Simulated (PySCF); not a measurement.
# C3H6BNSi: core binding energies at several levels of theory

How much do the core binding energies of C3H6BNSi (`C=C1[BH2-][N+]#C[SiH2]1`) depend on the level of theory, and what does each level cost?

Programs: PySCF 2.14.0, with density-fitted response routines of our own. Each step states its level of theory. These are calculated values for one molecule in the gas phase, unless marked as measured. Atoms count from 0, in the outputs and in this text.

## 1. Starting geometry

12 atoms, charge 0, multiplicity 1; geometry from: GFN2-xTB. The atoms were then displaced at random by about 0.01 Å, so the start is not that level's minimum.

Bonds of the start (Å): C0–C1 1.36, C1–B2 1.65, B2–N3 1.76, N3–C4 1.14, C4–Si5 1.88, Si5–C1 1.89, C0–H6 1.08, C0–H7 1.05, B2–H8 1.15, B2–H9 1.20, Si5–H10 1.46, Si5–H11 1.45.

## 2. Optimising the geometry at PBE0-D3(BJ)/def2-SVP

Job settings and geometry (Å):

```
{"job": {"xc": "PBE0", "basis": "def2-SVP", "d3": "d3bj", "grid": 1, "shake": 0.01, "kind": "geom"}, "charge": 0, "multiplicity": 1}
C      0.434030    -1.761170    -2.618450
C     -0.183160    -0.630920    -2.189210
B     -1.475590    -0.630400    -1.170610
N     -1.899960     1.044440    -0.840260
C     -1.127310     1.541010    -1.514390
Si     0.313340     1.133460    -2.648380
H      1.266000    -1.746680    -3.299960
H      0.077890    -2.701880    -2.311510
H     -2.452110    -1.022400    -1.630130
H     -1.186420    -0.973310    -0.058410
H      1.521770     1.706120    -2.064130
H      0.008370     1.640930    -3.972290
```

Run with:

```console
OMP_NUM_THREADS=1 python probes_run.py task.json out
```

This one command runs all jobs of the session in turn.

Output:

```text
step   0  E = -486.32932662  max force = 0.052555
step   1  E = -486.34210719  max force = 0.012188
step   2  E = -486.34277438  max force = 0.008933
step   3  E = -486.34327785  max force = 0.007701
step   4  E = -486.34403839  max force = 0.009427
step   5  E = -486.34238466  max force = 0.040020
step   6  E = -486.35032741  max force = 0.009380
step   7  E = -486.35244284  max force = 0.006969
step   8  E = -486.35542937  max force = 0.010697
step   9  E = -486.35660148  max force = 0.004499
step  10  E = -486.35718494  max force = 0.002945
step  11  E = -486.35744161  max force = 0.003179
step  12  E = -486.35757953  max force = 0.001838
step  13  E = -486.35762833  max force = 0.000720
step  14  E = -486.35767593  max force = 0.001158
step  15  E = -486.35785900  max force = 0.003865
step  16  E = -486.35833224  max force = 0.010233
step  17  E = -486.35825517  max force = 0.023624
step  18  E = -486.35926117  max force = 0.012442
step  19  E = -486.36024569  max force = 0.009615
step  20  E = -486.36375800  max force = 0.004639
step  21  E = -486.36425093  max force = 0.005300
step  22  E = -486.36483849  max force = 0.004748
step  23  E = -486.36512653  max force = 0.001244
step  24  E = -486.36523276  max force = 0.000934
step  25  E = -486.36529993  max force = 0.001430
step  26  E = -486.36534437  max force = 0.000813
step  27  E = -486.36541338  max force = 0.001137
step  28  E = -486.36551945  max force = 0.000765
step  29  E = -486.36559562  max force = 0.001230
step  30  E = -486.36565642  max force = 0.001372
step  31  E = -486.36570674  max force = 0.001056
step  32  E = -486.36572920  max force = 0.000518
step  33  E = -486.36573566  max force = 0.000306
optimisation converged
```

It took 2.8 min on 1 thread of Arm Neoverse V2, shared host; peak memory 0.5 GiB.

Relaxation path: (not every step is listed) (the energy doesn't fall at every step)

```csv
step,energy from step 0 (eV),largest force component (eV/Å)
0,0.0000,2.7025
1,-0.3478,0.6267
2,-0.3659,0.4594
3,-0.3796,0.3960
4,-0.4003,0.4848
5,-0.3553,2.0579
6,-0.5715,0.4823
7,-0.6290,0.3584
8,-0.7103,0.5501
10,-0.7581,0.1514
12,-0.7688,0.0945
14,-0.7714,0.0595
16,-0.7893,0.5262
18,-0.8146,0.6398
20,-0.9369,0.2385
22,-0.9663,0.2442
24,-0.9771,0.0480
26,-0.9801,0.0418
28,-0.9849,0.0393
29,-0.9869,0.0632
30,-0.9886,0.0706
31,-0.9900,0.0543
32,-0.9906,0.0266
33,-0.9907,0.0157
```

Close pairs (by a distance rule), those that changed most:

```csv
bond,before (Å),after (Å),change (Å)
B2–N3,1.759,4.415,+2.656
C1–B2,1.646,1.552,-0.094
B2–H8,1.148,1.210,+0.062
C0–H7,1.052,1.098,+0.046
Si5–H11,1.450,1.491,+0.040
Si5–H10,1.459,1.489,+0.030
C0–H6,1.076,1.098,+0.023
N3–C4,1.139,1.160,+0.021
```

The end geometry stands in the next job.

```csv
at the end point,value
point group (found at 0.08 Å tolerance),C1
"rotational constants (GHz, main isotopes)","4.897, 1.726, 1.522"
dipole moment (D),4.38
```

The optimised geometry no longer has the bonds of the starting formula, so what follows describes that rearranged structure.

## 3. Core-electron binding energies: SCAN, X2C

Job settings and geometry (Å):

```
{"job": {"kind": "xps"}, "charge": 0, "multiplicity": 1}
C     -0.295388    -1.731840    -3.015826
C     -0.315344    -0.806604    -2.031181
B     -0.924331    -1.187537    -0.655347
N     -1.912135     2.874351    -2.076110
C     -1.026588     2.131122    -2.169952
Si     0.372346     0.908035    -2.317729
H      0.114132    -1.539626    -4.016525
H     -0.698853    -2.738908    -2.849772
H     -1.373132    -2.299798    -0.493677
H     -0.953212    -0.398687     0.260830
H      1.367527     1.296233    -1.279989
H      0.944707     1.069325    -3.684656
```

Method: delta-SCF UKS SCAN, pcX-2 on the ionised atom, pcseg-1 elsewhere, spin-free X2C.

Output:

```text
ground state, core basis on atom 0 (C), 149 functions
  cycle   1  E = -487.39838111  |g| = 4.61e-01
  cycle   2  E = -487.24169260  |g| = 8.90e-01
  cycle   3  E = -487.43606724  |g| = 2.98e-01
  cycle   4  E = -487.45632958  |g| = 6.75e-02
  cycle   5  E = -487.45711270  |g| = 4.01e-02
  cycle   6  E = -487.45753198  |g| = 1.02e-02
  cycle   7  E = -487.45756341  |g| = 2.58e-03
  cycle   8  E = -487.45756479  |g| = 4.83e-04
  E(ground) = -487.49717596 Eh
hole in C 1s of atom 0
  cycle   1  E = -476.15194325  |g| = 1.50e+00
  cycle   2  E = -473.77714747  |g| = 2.26e+00
  cycle   3  E = -476.05209096  |g| = 1.09e+00
  cycle   4  E = -476.57672681  |g| = 5.92e-01
  cycle   5  E = -476.67380417  |g| = 3.71e-01
  cycle   6  E = -476.73643466  |g| = 1.37e-01
  cycle   7  E = -476.74529499  |g| = 2.93e-02
  cycle   8  E = -476.74578654  |g| = 1.08e-02
  cycle   9  E = -476.74589475  |g| = 4.97e-03
  cycle  10  E = -476.74594013  |g| = 3.02e-03
  cycle  11  E = -476.74596779  |g| = 2.02e-03
  cycle  12  E = -476.74598612  |g| = 1.33e-03
  cycle  13  E = -476.74599076  |g| = 4.45e-04
  E(ion) = -476.78456402 Eh   <S^2> = 0.8272   hole on atom = 1.000   binding energy = 291.505 eV
ground state, core basis on atom 1 (C), 149 functions
  cycle   1  E = -487.45853881  |g| = 6.22e-02
  cycle   2  E = -487.45767169  |g| = 6.22e-02
  cycle   3  E = -487.45817254  |g| = 4.42e-02
  cycle   4  E = -487.45875006  |g| = 7.03e-03
  cycle   5  E = -487.45876091  |g| = 3.70e-03
  cycle   6  E = -487.45876524  |g| = 4.55e-04
  E(ground) = -487.49838072 Eh
hole in C 1s of atom 1
  cycle   1  E = -476.19580249  |g| = 1.51e+00
  cycle   2  E = -472.98977319  |g| = 2.44e+00
  cycle   3  E = -475.85074603  |g| = 1.29e+00
  cycle   4  E = -476.67843404  |g| = 4.65e-01
  cycle   5  E = -476.71012768  |g| = 3.78e-01
  cycle   6  E = -476.77516540  |g| = 1.25e-01
  cycle   7  E = -476.78296248  |g| = 2.77e-02
  cycle   8  E = -476.78340319  |g| = 7.64e-03
  cycle   9  E = -476.78345952  |g| = 3.54e-03
  cycle  10  E = -476.78348245  |g| = 1.78e-03
  cycle  11  E = -476.78348993  |g| = 8.39e-04
  cycle  12  E = -476.78349118  |g| = 3.31e-04
  E(ion) = -476.82200993 Eh   <S^2> = 0.7928   hole on atom = 1.000   binding energy = 290.519 eV
ground state, core basis on atom 2 (B), 149 functions
  cycle   1  E = -487.44798273  |g| = 4.79e-02
  cycle   2  E = -487.44758458  |g| = 4.14e-02
  cycle   3  E = -487.44770832  |g| = 3.75e-02
  cycle   4  E = -487.44810596  |g| = 1.03e-02
  cycle   5  E = -487.44812583  |g| = 4.90e-03
  cycle   6  E = -487.44813164  |g| = 3.81e-04
  E(ground) = -487.48934966 Eh
hole in B 1s of atom 2
  cycle   1  E = -479.81956852  |g| = 1.15e+00
  cycle   2  E = -477.56574880  |g| = 1.97e+00
  cycle   3  E = -479.92872882  |g| = 7.17e-01
  cycle   4  E = -480.08962704  |g| = 5.44e-01
  cycle   5  E = -480.20267814  |g| = 2.61e-01
  cycle   6  E = -480.23625115  |g| = 6.64e-02
  cycle   7  E = -480.23839071  |g| = 3.72e-02
  cycle   8  E = -480.23937475  |g| = 1.58e-02
  cycle   9  E = -480.23972504  |g| = 1.90e-02
  cycle  10  E = -480.24007694  |g| = 1.34e-02
  cycle  11  E = -480.24034864  |g| = 1.26e-02
  cycle  12  E = -480.24055689  |g| = 8.03e-03
  cycle  13  E = -480.24064575  |g| = 3.14e-03
  cycle  14  E = -480.24065247  |g| = 1.42e-03
  cycle  15  E = -480.24065341  |g| = 1.01e-03
  cycle  16  E = -480.24065457  |g| = 5.33e-04
  cycle  17  E = -480.24065535  |g| = 3.65e-04
  E(ion) = -480.28106351 Eh   <S^2> = 1.0414   hole on atom = 1.000   binding energy = 196.147 eV
ground state, core basis on atom 3 (N), 149 functions
  cycle   1  E = -487.47131735  |g| = 7.41e-02
  cycle   2  E = -487.47089971  |g| = 4.80e-02
  cycle   3  E = -487.46975568  |g| = 8.64e-02
  cycle   4  E = -487.47140209  |g| = 7.20e-03
  cycle   5  E = -487.47141537  |g| = 2.91e-03
  cycle   6  E = -487.47141804  |g| = 5.15e-04
  cycle   7  E = -487.47141823  |g| = 1.06e-04
  E(ground) = -487.50945268 Eh
hole in N 1s of atom 3
  cycle   1  E = -471.87473297  |g| = 1.84e+00
  cycle   2  E = -467.30301266  |g| = 2.78e+00
  cycle   3  E = -468.73983318  |g| = 1.80e+00
  cycle   4  E = -472.48810441  |g| = 4.32e-01
  cycle   5  E = -472.39798607  |g| = 6.16e-01
  cycle   6  E = -472.58010184  |g| = 7.11e-02
  cycle   7  E = -472.58194867  |g| = 5.00e-02
  cycle   8  E = -472.58319553  |g| = 2.71e-02
  cycle   9  E = -472.58364515  |g| = 9.03e-03
  cycle  10  E = -472.58376368  |g| = 5.58e-03
  cycle  11  E = -472.58380985  |g| = 2.00e-03
  cycle  12  E = -472.58381411  |g| = 6.32e-04
  cycle  13  E = -472.58381491  |g| = 2.32e-04
  E(ion) = -472.62126877 Eh   <S^2> = 0.8223   hole on atom = 1.000   binding energy = 405.128 eV
ground state, core basis on atom 4 (C), 149 functions
  cycle   1  E = -487.46114157  |g| = 5.86e-02
  cycle   2  E = -487.46057413  |g| = 5.41e-02
  cycle   3  E = -487.46019633  |g| = 6.69e-02
  cycle   4  E = -487.46122561  |g| = 5.08e-03
  cycle   5  E = -487.46123321  |g| = 1.80e-03
  cycle   6  E = -487.46123202  |g| = 2.64e-04
  E(ground) = -487.50257760 Eh
hole in C 1s of atom 4
  cycle   1  E = -476.19166493  |g| = 1.50e+00
  cycle   2  E = -470.56193052  |g| = 2.66e+00
  cycle   3  E = -472.07790125  |g| = 1.93e+00
  cycle   4  E = -476.48450625  |g| = 7.68e-01
  cycle   5  E = -476.64922993  |g| = 4.44e-01
  cycle   6  E = -476.73202399  |g| = 1.32e-01
  cycle   7  E = -476.74271737  |g| = 3.60e-02
  cycle   8  E = -476.74308340  |g| = 3.17e-02
  cycle   9  E = -476.74365818  |g| = 1.16e-02
  cycle  10  E = -476.74378686  |g| = 5.05e-03
  cycle  11  E = -476.74385051  |g| = 3.54e-03
  cycle  12  E = -476.74389222  |g| = 1.91e-03
  cycle  13  E = -476.74389757  |g| = 4.48e-04
  E(ion) = -476.78289102 Eh   <S^2> = 0.8258   hole on atom = 1.000   binding energy = 291.698 eV
ground state, core basis on atom 5 (Si), 160 functions
  cycle   1  E = -487.55260381  |g| = 2.88e-01
  cycle   2  E = -487.55083150  |g| = 9.89e-02
  cycle   3  E = -487.53815896  |g| = 2.49e-01
  cycle   4  E = -487.55290968  |g| = 1.72e-02
  cycle   5  E = -487.55294991  |g| = 5.61e-03
  cycle   6  E = -487.55295822  |g| = 1.21e-03
  cycle   7  E = -487.55295848  |g| = 2.77e-04
  E(ground) = -487.55066917 Eh
hole in Si 1s of atom 5
  cycle   1  E = -418.59035295  |g| = 4.35e+00
  cycle   2  E = -418.13293370  |g| = 2.40e+00
  cycle   3  E = -418.05740745  |g| = 1.69e+00
  cycle   4  E = -419.34479288  |g| = 7.98e-01
  cycle   5  E = -419.60905424  |g| = 2.78e-01
  cycle   6  E = -419.64564443  |g| = 8.63e-02
  cycle   7  E = -419.64812445  |g| = 5.55e-02
  cycle   8  E = -419.64989097  |g| = 1.26e-02
  cycle   9  E = -419.64997964  |g| = 4.26e-03
  cycle  10  E = -419.64998933  |g| = 1.48e-03
  cycle  11  E = -419.64998994  |g| = 2.86e-04
  E(ion) = -419.65545601 Eh   <S^2> = 0.7523   hole on atom = 1.000   binding energy = 1847.523 eV
hole in Si 2p of atom 5
  cycle   1  E = -483.24884516  |g| = 1.24e+00
  cycle   2  E = -482.70157903  |g| = 1.42e+00
  cycle   3  E = -483.12909098  |g| = 9.45e-01
  cycle   4  E = -483.54665218  |g| = 2.47e-01
  cycle   5  E = -483.56963094  |g| = 9.80e-02
  cycle   6  E = -483.57415843  |g| = 4.28e-02
  cycle   7  E = -483.57508390  |g| = 1.57e-02
  cycle   8  E = -483.57522438  |g| = 3.84e-03
  cycle   9  E = -483.57523311  |g| = 1.42e-03
  cycle  10  E = -483.57523327  |g| = 4.08e-04
  E(ion) = -483.58391441 Eh   <S^2> = 0.7519   hole on atom = 1.002   binding energy = 107.941 eV
  2p3/2 = 107.703 eV   2p1/2 = 108.327 eV
```

Wall time 50 s (1 thread of Arm Neoverse V2, shared host); peak memory 0.55 GiB.

The holes in one table. −ε is the ground-state orbital energy:

```csv
hole,stands for,ΔSCF (eV; 2p as the shell's mean),−ε (eV),⟨S²⟩
C1s on C0,C0,291.51,275.3,0.827
C1s on C1,C1,290.52,274.1,0.793
B1s on B2,B2,196.15 (doubtful),180.7,1.041
N1s on N3,N3,405.13,386.2,0.822
C1s on C4,C4,291.70,274.3,0.826
Si1s on Si5,Si5,1847.52,1794.4,0.752
Si2p on Si5,Si5,107.91,97.2,0.752
```

Doubtful: the ion did not converge, its hole moved, or its ⟨S²⟩ is well above 0.75.

With the spin-orbit splitting: Si5 2p3/2 107.70, 2p1/2 108.33 eV. The table gives each 2p level as the mean over the whole 2p shell (two parts 2p3/2, one part 2p1/2), which differs a little from the single hole in the log.

## 4. Core-electron binding energies: B3LYP, X2C

The job, as its differences from that of step 3:

```diff
@@ -1,2 +1,2 @@
-{"job": {"kind": "xps"}, "charge": 0, "multiplicity": 1}
+{"job": {"kind": "xps", "xc": "B3LYP"}, "charge": 0, "multiplicity": 1}
 C     -0.295388    -1.731840    -3.015826
```

With the program's defaults for keys left out, this is: delta-SCF UKS B3LYP, pcX-2 on the ionised atom, pcseg-1 elsewhere, spin-free X2C.

Output:

```text
ground state, core basis on atom 0 (C), 149 functions
  cycle   1  E = -487.55611854  |g| = 4.18e-01
  cycle   2  E = -487.43566626  |g| = 8.30e-01
  cycle   3  E = -487.59839892  |g| = 1.72e-01
  cycle   4  E = -487.60462031  |g| = 5.41e-02
  cycle   5  E = -487.60521186  |g| = 2.39e-02
  cycle   6  E = -487.60535714  |g| = 4.68e-03
  cycle   7  E = -487.60536347  |g| = 1.16e-03
  cycle   8  E = -487.60536440  |g| = 1.22e-04
  E(ground) = -487.60524100 Eh
hole in C 1s of atom 0
  cycle   1  E = -476.30598048  |g| = 1.51e+00
  cycle   2  E = -474.25366621  |g| = 2.17e+00
  cycle   3  E = -476.52550600  |g| = 7.78e-01
  cycle   4  E = -476.77016058  |g| = 5.05e-01
  cycle   5  E = -476.85233933  |g| = 2.75e-01
  cycle   6  E = -476.88297421  |g| = 1.09e-01
  cycle   7  E = -476.88836156  |g| = 1.48e-02
  cycle   8  E = -476.88850833  |g| = 6.23e-03
  cycle   9  E = -476.88855309  |g| = 2.58e-03
  cycle  10  E = -476.88857086  |g| = 1.36e-03
  cycle  11  E = -476.88857873  |g| = 5.55e-04
  cycle  12  E = -476.88858002  |g| = 1.65e-04
  E(ion) = -476.88842082 Eh   <S^2> = 0.7832   hole on atom = 1.000   binding energy = 291.620 eV
ground state, core basis on atom 1 (C), 149 functions
  cycle   1  E = -487.60585084  |g| = 4.25e-02
  cycle   2  E = -487.60571650  |g| = 2.73e-02
  cycle   3  E = -487.60572081  |g| = 2.69e-02
  cycle   4  E = -487.60590306  |g| = 5.75e-03
  cycle   5  E = -487.60591093  |g| = 1.08e-03
  cycle   6  E = -487.60591134  |g| = 1.13e-04
  E(ground) = -487.60567857 Eh
hole in C 1s of atom 1
  cycle   1  E = -476.34884267  |g| = 1.52e+00
  cycle   2  E = -475.06615925  |g| = 2.10e+00
  cycle   3  E = -476.77695092  |g| = 5.40e-01
  cycle   4  E = -476.78677795  |g| = 5.53e-01
  cycle   5  E = -476.91772491  |g| = 1.46e-01
  cycle   6  E = -476.92748883  |g| = 4.50e-02
  cycle   7  E = -476.92847373  |g| = 1.07e-02
  cycle   8  E = -476.92857045  |g| = 4.32e-03
  cycle   9  E = -476.92860793  |g| = 2.13e-03
  cycle  10  E = -476.92862701  |g| = 6.74e-04
  cycle  11  E = -476.92862745  |g| = 1.96e-04
  E(ion) = -476.92843159 Eh   <S^2> = 0.7703   hole on atom = 1.000   binding energy = 290.543 eV
ground state, core basis on atom 2 (B), 149 functions
  cycle   1  E = -487.59801145  |g| = 3.48e-02
  cycle   2  E = -487.59795955  |g| = 2.19e-02
  cycle   3  E = -487.59801787  |g| = 1.57e-02
  cycle   4  E = -487.59807582  |g| = 4.74e-03
  cycle   5  E = -487.59808131  |g| = 9.56e-04
  cycle   6  E = -487.59808144  |g| = 3.96e-04
  E(ground) = -487.59799994 Eh
hole in B 1s of atom 2
  cycle   1  E = -479.95521316  |g| = 1.15e+00
  cycle   2  E = -477.92864496  |g| = 1.89e+00
  cycle   3  E = -480.16160139  |g| = 5.81e-01
  cycle   4  E = -480.30592007  |g| = 3.83e-01
  cycle   5  E = -480.35231137  |g| = 2.26e-01
  cycle   6  E = -480.37577247  |g| = 4.73e-02
  cycle   7  E = -480.37689092  |g| = 1.49e-02
  cycle   8  E = -480.37710201  |g| = 7.54e-03
  cycle   9  E = -480.37722378  |g| = 4.03e-03
  cycle  10  E = -480.37733227  |g| = 3.89e-03
  cycle  11  E = -480.37740349  |g| = 1.91e-03
  cycle  12  E = -480.37741340  |g| = 6.96e-04
  cycle  13  E = -480.37741443  |g| = 1.53e-04
  E(ion) = -480.37734651 Eh   <S^2> = 0.8389   hole on atom = 1.000   binding energy = 196.484 eV
ground state, core basis on atom 3 (N), 149 functions
  cycle   1  E = -487.61714041  |g| = 5.53e-02
  cycle   2  E = -487.61683933  |g| = 4.36e-02
  cycle   3  E = -487.61673592  |g| = 4.88e-02
  cycle   4  E = -487.61723636  |g| = 5.61e-03
  cycle   5  E = -487.61724414  |g| = 1.65e-03
  cycle   6  E = -487.61724536  |g| = 2.26e-04
  E(ground) = -487.61700534 Eh
hole in N 1s of atom 3
  cycle   1  E = -472.02841905  |g| = 1.85e+00
  cycle   2  E = -467.81543095  |g| = 2.83e+00
  cycle   3  E = -470.89544338  |g| = 1.41e+00
  cycle   4  E = -472.68701121  |g| = 2.46e-01
  cycle   5  E = -472.69557909  |g| = 2.24e-01
  cycle   6  E = -472.72255630  |g| = 7.02e-02
  cycle   7  E = -472.72510098  |g| = 2.02e-02
  cycle   8  E = -472.72530706  |g| = 1.03e-02
  cycle   9  E = -472.72534971  |g| = 3.97e-03
  cycle  10  E = -472.72536054  |g| = 1.32e-03
  cycle  11  E = -472.72536247  |g| = 5.00e-04
  E(ion) = -472.72512214 Eh   <S^2> = 0.7786   hole on atom = 1.000   binding energy = 405.229 eV
ground state, core basis on atom 4 (C), 149 functions
  cycle   1  E = -487.60898376  |g| = 5.44e-02
  cycle   2  E = -487.60726037  |g| = 9.62e-02
  cycle   3  E = -487.60914229  |g| = 2.42e-02
  cycle   4  E = -487.60926864  |g| = 3.33e-03
  cycle   5  E = -487.60927241  |g| = 8.43e-04
  cycle   6  E = -487.60927144  |g| = 1.01e-04
  E(ground) = -487.60902023 Eh
hole in C 1s of atom 4
  cycle   1  E = -476.34270769  |g| = 1.51e+00
  cycle   2  E = -471.03425523  |g| = 2.68e+00
  cycle   3  E = -472.70055796  |g| = 1.78e+00
  cycle   4  E = -476.53478386  |g| = 9.11e-01
  cycle   5  E = -476.78258488  |g| = 3.58e-01
  cycle   6  E = -476.86733468  |g| = 1.68e-01
  cycle   7  E = -476.88106878  |g| = 6.69e-02
  cycle   8  E = -476.88310910  |g| = 3.41e-02
  cycle   9  E = -476.88369820  |g| = 9.66e-03
  cycle  10  E = -476.88376670  |g| = 4.83e-03
  cycle  11  E = -476.88380007  |g| = 2.19e-03
  cycle  12  E = -476.88381378  |g| = 1.48e-03
  cycle  13  E = -476.88381640  |g| = 7.47e-04
  cycle  14  E = -476.88381637  |g| = 1.00e-04
  E(ion) = -476.88355994 Eh   <S^2> = 0.7830   hole on atom = 1.000   binding energy = 291.855 eV
ground state, core basis on atom 5 (Si), 160 functions
  cycle   1  E = -487.67252204  |g| = 1.65e-01
  cycle   2  E = -487.67260436  |g| = 3.83e-02
  cycle   3  E = -487.67259672  |g| = 2.84e-02
  cycle   4  E = -487.67270830  |g| = 1.54e-02
  cycle   5  E = -487.67276519  |g| = 2.65e-03
  cycle   6  E = -487.67276611  |g| = 7.64e-04
  cycle   7  E = -487.67276768  |g| = 6.60e-05
  E(ground) = -487.67246632 Eh
hole in Si 1s of atom 5
  cycle   1  E = -418.74737173  |g| = 4.39e+00
  cycle   2  E = -418.78816923  |g| = 2.15e+00
  cycle   3  E = -419.00096321  |g| = 1.28e+00
  cycle   4  E = -419.60082865  |g| = 7.02e-01
  cycle   5  E = -419.80932564  |g| = 1.79e-01
  cycle   6  E = -419.82387308  |g| = 5.98e-02
  cycle   7  E = -419.82552142  |g| = 2.29e-02
  cycle   8  E = -419.82579876  |g| = 4.97e-03
  cycle   9  E = -419.82581186  |g| = 1.17e-03
  cycle  10  E = -419.82581288  |g| = 2.92e-04
  E(ion) = -419.82552736 Eh   <S^2> = 0.7518   hole on atom = 1.000   binding energy = 1846.209 eV
hole in Si 2p of atom 5
  cycle   1  E = -483.37575351  |g| = 1.23e+00
  cycle   2  E = -483.15580047  |g| = 1.19e+00
  cycle   3  E = -483.47949591  |g| = 6.98e-01
  cycle   4  E = -483.69213254  |g| = 1.75e-01
  cycle   5  E = -483.70388150  |g| = 6.07e-02
  cycle   6  E = -483.70559301  |g| = 2.42e-02
  cycle   7  E = -483.70589309  |g| = 5.47e-03
  cycle   8  E = -483.70591127  |g| = 1.14e-03
  cycle   9  E = -483.70591166  |g| = 5.11e-04
  cycle  10  E = -483.70591159  |g| = 1.60e-04
  E(ion) = -483.70561197 Eh   <S^2> = 0.7520   hole on atom = 1.002   binding energy = 107.944 eV
  2p3/2 = 107.699 eV   2p1/2 = 108.319 eV
```

It took 55 s on 1 thread of Arm Neoverse V2, shared host; peak memory 0.6 GiB.

Binding energies by hole, beside the orbital energy of the ground state; the difference holds orbital relaxation and, for a density functional, its self-interaction error:

```csv
hole,stands for,ΔSCF (eV; 2p as the shell's mean),−ε (eV),⟨S²⟩
C1s on C0,C0,291.62,278.6,0.783
C1s on C1,C1,290.54,277.4,0.770
B1s on B2,B2,196.48,184.3,0.839
N1s on N3,N3,405.23,390.0,0.779
C1s on C4,C4,291.85,277.7,0.783
Si1s on Si5,Si5,1846.21,1803.9,0.752
Si2p on Si5,Si5,107.91,99.8,0.752
```

With the spin-orbit splitting: Si5 2p3/2 107.70, 2p1/2 108.32 eV. The table gives each 2p level as the mean over the whole 2p shell (two parts 2p3/2, one part 2p1/2), which differs a little from the single hole in the log.

(Part 1 of 4 ends here.)
